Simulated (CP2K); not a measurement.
# C2H6AlFS (SMILES C[S][AlH][CH2]F) at AM1

Aim: the vertical singlet–triplet gap of C2H6AlFS at AM1, from 2 runs. 

Program for the calculation: CP2K 2026.2.

1 further run of the same task is left out (it didn't finish).

## 1. Starting point

The species is C2H6AlFS (11 atoms), meant as a singlet with charge 0. SMILES: `C[S][AlH][CH2]F`. Geometry: a rough force-field guess. This is one conformer, not always the lowest.

Bond lengths: C1–S2 1.855 Å, S2–Al3 2.251 Å, Al3–C4 2.009 Å, C4–F5 1.399 Å, C1–H6 1.138 Å, C1–H7 1.103 Å, C1–H8 1.064 Å, Al3–H9 1.660 Å, C4–H10 1.035 Å, C4–H11 1.141 Å. Some angles: C1–S2–Al3 93.3°, S2–Al3–C4 123.3°, Al3–C4–F5 107.6°, S2–C1–H6 104.1°, S2–C1–H7 107.7°, S2–C1–H8 109.4°, S2–Al3–H9 119.1°, C4–Al3–H9 117.6°, Al3–C4–H10 111.4°, Al3–C4–H11 104.5°.

## 2. A single-point energy at AM1

job.inp

```
&GLOBAL
  PROJECT job
  RUN_TYPE ENERGY
  PRINT_LEVEL MEDIUM
&END GLOBAL

&FORCE_EVAL
  METHOD QS
  &DFT
    &QS
      METHOD AM1
      EPS_DEFAULT 1.0E-10
      &SE
        &COULOMB
          CUTOFF [angstrom] 50
          RC_RANGE [angstrom] 0
        &END COULOMB
        &EXCHANGE
          CUTOFF [angstrom] 50
          RC_RANGE [angstrom] 0
        &END EXCHANGE
      &END SE
    &END QS
    &POISSON
      PERIODIC NONE
      POISSON_SOLVER ANALYTIC
    &END POISSON
    # self-consistent field
    &SCF
      SCF_GUESS ATOMIC
      EPS_SCF 1.0E-06
      MAX_SCF 100
      ADDED_MOS 8
      &DIAGONALIZATION
        ALGORITHM STANDARD
      &END DIAGONALIZATION
      &MIXING
        METHOD DIRECT_P_MIXING
        ALPHA 0.4
      &END MIXING
    &END SCF
    # extra output
    &PRINT
      &MOMENTS
        PERIODIC F
        REFERENCE COM
        MAX_MOMENT 1
      &END MOMENTS
      &MO ON
        ENERGIES T
        OCCUPATION_NUMBERS T
        NDIGITS 6
        &EACH
          QS_SCF 0
        &END EACH
        ADD_LAST NUMERIC
      &END MO
      &HIRSHFELD OFF
      &END HIRSHFELD
    &END PRINT
  &END DFT
  &SUBSYS
    # vacuum box
    &CELL
      ABC 21 19.8 19.6
      PERIODIC NONE
    &END CELL
    &COORD
      C     -1.541500    -1.215900     0.929800
      S     -1.414000     0.622500     1.137800
      Al     0.741400     0.677300     0.492800
      C      1.315600     0.902200    -1.419400
      F      0.742300     2.085500    -1.896400
      H     -2.628500    -1.447900     1.174600
      H     -1.366100    -1.446800    -0.134600
      H     -0.851300    -1.694700     1.582100
      H      1.931700     0.521400     1.639100
      H      2.346900     0.882100    -1.508700
      H      0.788700     0.057400    -1.976400
    &END COORD
    &TOPOLOGY
      &CENTER_COORDINATES
      &END CENTER_COORDINATES
    &END TOPOLOGY
  &END SUBSYS
&END FORCE_EVAL
```

Launch:

```
$ OMP_NUM_THREADS=1 cp2k.psmp job.inp > job.out
```

The program printed:

```text
CP2K| version string:                                       CP2K version 2026.2
[...]
 GLOBAL| Method name                                                        CP2K
[...]
 GLOBAL| Run type                                                         ENERGY
[...]
                             - Atoms:                                         11
[...]
                             - Spherical basis functions:                     26
[...]
 Number of electrons:                                                         30
[...]
     1 P_Mix/Diag. 0.40E+00    0.0     0.81715011       -33.0888837272 -3.31E+01
[...]
    20 DIIS/Diag.  0.21E-06    0.0     0.00000047       -39.2209610282 -6.61E-13
  *** SCF run converged in    20 steps ***
  Core-core repulsion energy [eV]:                           1864.23906488107718
  Core Hamiltonian energy [eV]:                             -1711.64367723423288
  Two-electron integral energy [eV]:                        -2439.70402681580072
  Electronic energy [eV]:                                   -2931.49569064213301
  Total energy [eV]:                                        -1067.25662576105583
  Atomic reference energy [eV]:                              1065.97639818353923
  Heat of formation [kcal/mol]:                               -29.52275162612010
[...]
 SE_DIPOLE| Moment [Debye]         -1.46311374       3.03757758       0.05088189
 SE_DIPOLE| Derivative [a.u.]       0.00000000       0.00000000       0.00000000
 ENERGY| Total FORCE_EVAL ( QS ) energy [hartree]            -39.220961028187901
[...]
```

It took 0.28 s on 1 thread of Arm Neoverse V1, shared host.

## 3. The triplet at the same level

qs.inp

```
&GLOBAL
    PROJECT_NAME qs
    RUN_TYPE ENERGY
    PRINT_LEVEL MEDIUM
&END GLOBAL
&FORCE_EVAL
    METHOD QUICKSTEP
    &DFT
        MULTIPLICITY 3
        UKS T
        &QS
            METHOD AM1
            EPS_DEFAULT 1.0E-10
            &SE
                &COULOMB
                    CUTOFF [angstrom] 50
                    RC_RANGE [angstrom] 0
                &END COULOMB
                &EXCHANGE
                    CUTOFF [angstrom] 50
                    RC_RANGE [angstrom] 0
                &END EXCHANGE
            &END SE
        &END QS
        ! isolated system
        &POISSON
            PERIODIC NONE
            POISSON_SOLVER ANALYTIC
        &END POISSON
        &SCF
            SCF_GUESS ATOMIC
            EPS_SCF 1.0E-06
            MAX_SCF 150
            &DIAGONALIZATION
                ALGORITHM STANDARD
            &END DIAGONALIZATION
            &MIXING
                METHOD DIRECT_P_MIXING
                ALPHA 0.4
            &END MIXING
        &END SCF
        ! extra output
        &PRINT
            &MOMENTS
                PERIODIC F
                REFERENCE COM
                MAX_MOMENT 1
            &END MOMENTS
            &MO ON
                ENERGIES T
                OCCUPATION_NUMBERS T
                NDIGITS 6
                &EACH
                    QS_SCF 0
                &END EACH
                ADD_LAST NUMERIC
            &END MO
            &HIRSHFELD OFF
            &END HIRSHFELD
        &END PRINT
    &END DFT
    ! structure
    &SUBSYS
        ! vacuum box
        &CELL
            ABC 21 19.8 19.6
            PERIODIC NONE
        &END CELL
        &COORD
            C     -1.541500    -1.215900     0.929800
            S     -1.414000     0.622500     1.137800
            Al     0.741400     0.677300     0.492800
            C      1.315600     0.902200    -1.419400
            F      0.742300     2.085500    -1.896400
            H     -2.628500    -1.447900     1.174600
            H     -1.366100    -1.446800    -0.134600
            H     -0.851300    -1.694700     1.582100
            H      1.931700     0.521400     1.639100
            H      2.346900     0.882100    -1.508700
            H      0.788700     0.057400    -1.976400
        &END COORD
        &TOPOLOGY
            &CENTER_COORDINATES
            &END CENTER_COORDINATES
        &END TOPOLOGY
    &END SUBSYS
&END FORCE_EVAL
```

Launch:

```
$ OMP_NUM_THREADS=1 cp2k.psmp -i qs.inp -o qs.out
```

The program printed:

```text
CP2K| version string:                                       CP2K version 2026.2
[...]
 GLOBAL| Method name                                                        CP2K
[...]
 GLOBAL| Run type                                                         ENERGY
[...]
                             - Atoms:                                         11
[...]
                             - Spherical basis functions:                     26
[...]
 Number of electrons:                                                         16
[...]
     1 P_Mix/Diag. 0.40E+00    0.0     0.40955891       -33.0888837272 -3.31E+01
[...]
    37 DIIS/Diag.  0.15E-06    0.0     0.00000090       -39.1765630737 -2.61E-12
  *** SCF run converged in    37 steps ***
  Core-core repulsion energy [eV]:                           1864.23906488107718
  Core Hamiltonian energy [eV]:                             -1693.95594087841550
  Two-electron integral energy [eV]:                        -2472.66323996230449
  Electronic energy [eV]:                                   -2930.28756085956775
  Total energy [eV]:                                        -1066.04849597849034
  Atomic reference energy [eV]:                              1065.97639818353923
  Heat of formation [kcal/mol]:                                -1.66261478077491
[...]
 SE_DIPOLE| Moment [Debye]          2.02456338       2.76321029      -1.17610052
 SE_DIPOLE| Derivative [a.u.]       0.00000000       0.00000000       0.00000000
 ENERGY| Total FORCE_EVAL ( QS ) energy [hartree]            -39.176563073679816
[...]
```

It took 0.34 s on 1 thread of Arm Neoverse V1, shared host.

## 4. Outcome

Level: AM1.

```
                                        quantity           value
                           singlet: total energy    -39.22096 Eh
                          singlet: dipole moment          3.37 D
                            singlet: HOMO energy        -8.87 eV
                            singlet: LUMO energy        -1.69 eV
                          singlet: HOMO–LUMO gap         7.18 eV
                      singlet: heat of formation  -29.5 kcal/mol
                           triplet: total energy    -39.17656 Eh
                          triplet: dipole moment          3.62 D
     triplet: HOMO energy (highest over α and β)        -7.60 eV
                      triplet: heat of formation   -1.7 kcal/mol
vertical energy of the triplet above the singlet        1.208 eV
```

What this shows: At this shape the triplet lies 1.21 eV (28 kcal/mol) above the singlet.
